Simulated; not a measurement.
**ClGaH₆Si: search for a transition state**

Aim: find the saddle point of a four-centre ligand exchange that is to form Ga1–Cl6, Si2–H5 and break Ga1–Si2, H5–Cl6, prove it by its vibrations, and relax downhill on both sides to see what it joins.

Program: an electronic-structure code, Gaussian basis. Level of theory: PBE0-D4, def2-SVP first, then def2-TZVP. These are calculated values, not measurements.

152 further runs of the same task are left out: 152 set aside as unsound or not needed.

### Step 1. Starting geometry

The guess: 9 atoms, charge 0, spin multiplicity 1.

Atoms are counted from 1 here; the program's logs count them from 0.

Bond lengths: Ga1–Si2 2.458 Å, Ga1–H3 1.561 Å, Ga1–H4 1.561 Å, Ga1–H5 1.764 Å, Ga1–Cl6 2.314 Å, Si2–H7 1.474 Å, Si2–H8 1.473 Å, Si2–H9 1.474 Å, H5–Cl6 1.537 Å. Angles: Si2–Ga1–H3 116.1°, Si2–Ga1–H4 115.9°, Si2–Ga1–H5 63.4°, Si2–Ga1–Cl6 105.0°, H3–Ga1–H4 111.6°, H3–Ga1–H5 120.8°, H3–Ga1–Cl6 103.1°, H4–Ga1–H5 120.7°, H4–Ga1–Cl6 103.1°, H5–Ga1–Cl6 41.6°, Ga1–Si2–H7 119.0°, Ga1–Si2–H8 116.5°, Ga1–Si2–H9 102.4°, H7–Si2–H8 106.4°, H7–Si2–H9 105.4°, H8–Si2–H9 105.7°, Ga1–H5–Cl6 88.7°, Ga1–Cl6–H5 49.7°.

Geometry (Å):

```
Ga   -0.6773   -0.2657   -0.9284
Si    0.6948   -0.2553    1.1109
H    -0.0809   -1.0288   -2.1527
H    -2.1910   -0.5917   -0.7303
H    -0.0182    1.2923   -0.4270
Cl   -0.7054    1.9351   -1.6427
H     2.0896    0.2137    1.0323
H     0.1053    0.3899    2.2971
H     0.7831   -1.6895    1.4407
```

Distances that are to change: Ga1–Cl6 2.31 Å, Si2–H5 2.30 Å, Ga1–Si2 2.46 Å, H5–Cl6 1.54 Å.

### Step 2. Constrained relaxation of the guess

File hold/in.yaml:

```yaml
crystal:
  periodic: [false, false, false]
  atoms:
    - {symbol: Ga, position_ang: [-0.677300, -0.265700, -0.928400]}
    - {symbol: Si, position_ang: [0.694800, -0.255300, 1.110900]}
    - {symbol: H, position_ang: [-0.080900, -1.028800, -2.152700]}
    - {symbol: H, position_ang: [-2.191000, -0.591700, -0.730300]}
    - {symbol: H, position_ang: [-0.018200, 1.292300, -0.427000]}
    - {symbol: Cl, position_ang: [-0.705400, 1.935100, -1.642700]}
    - {symbol: H, position_ang: [2.089600, 0.213700, 1.032300]}
    - {symbol: H, position_ang: [0.105300, 0.389900, 2.297100]}
    - {symbol: H, position_ang: [0.783100, -1.689500, 1.440700]}
basis:
  gaussian: {orbitals: def2-SVP}
hamiltonian: {xc: pbe0, dispersion: d4}
relax: {f_tol: 0.04, max_steps: 150, escape_saddle: false, constraints: [{distance: [0, 5]}, {distance: [1, 4]}, {distance: [0, 1]}, {distance: [4, 5]}]}
```

On the command line:

```console
$ dft run in.yaml --threads 4 --pin off --events-out ev --progress --plain --max-ram 9574MiB
```

After this run come: A starting Hessian; Saddle search in the small basis; Saddle search in triple zeta; Checking the order of the point; Relaxing after a step of 0.30 Å one way along the mode; Relaxing after a step of 0.30 Å the other way along the mode.

**Question.** What will these runs give? Wanted: imaginary mode; barrier from the start side; barrier from the end side; energy of the step; pairs that change; zero-point energy at the saddle.

**Answer**, as computed:

| quantity | value |
| --- | --- |
| imaginary mode | 739i cm⁻¹ |
| barrier from the start side | 0.433 eV |
| barrier from the end side | 1.512 eV |
| energy of the step | -1.079 eV |
| pairs that change | Ga1–Cl6 formed, Si2–H5 formed, Ga1–Si2 broken, H5–Cl6 broken |
| zero-point energy at the saddle | 1.201 eV |

**Reading.** The point has a single imaginary mode (739i cm⁻¹), as a transition state must. Going downhill both ways gives the intended start and end. At PBE0-D4/def2-TZVP the electronic barrier is 0.433 eV, about 17 kT at 298 K, and the step runs 1.079 eV downhill. A step off the saddle overshot and began above it in energy, so the link to its end is likely but not proven. Lower complexes than these ends may exist.

Time and hardware: 160 of the runs behind this (inputs of 2 to 9 atoms) took 0.1 s to 2 min of wall time each (median 1.6 s), on 4 threads of Arm Neoverse V2. For example: PBE0-D4/def2-SVP (5 runs, 9 atoms), 0.9 to 39 s each; PBE0-D4/def2-TZVP relaxation (4 runs, 2 to 7 atoms), 0.45 to 4.8 s each; PBE0-D4/def2-TZVP vibrational analysis (7 runs, 2 to 9 atoms), 0.95 to 74 s each; PBE0-D4/def2-TZVP (2 runs, 9 atoms), 60 s to 2 min each. Each time covers all that its run computed. The hosts were shared with other jobs. The program was a development build.
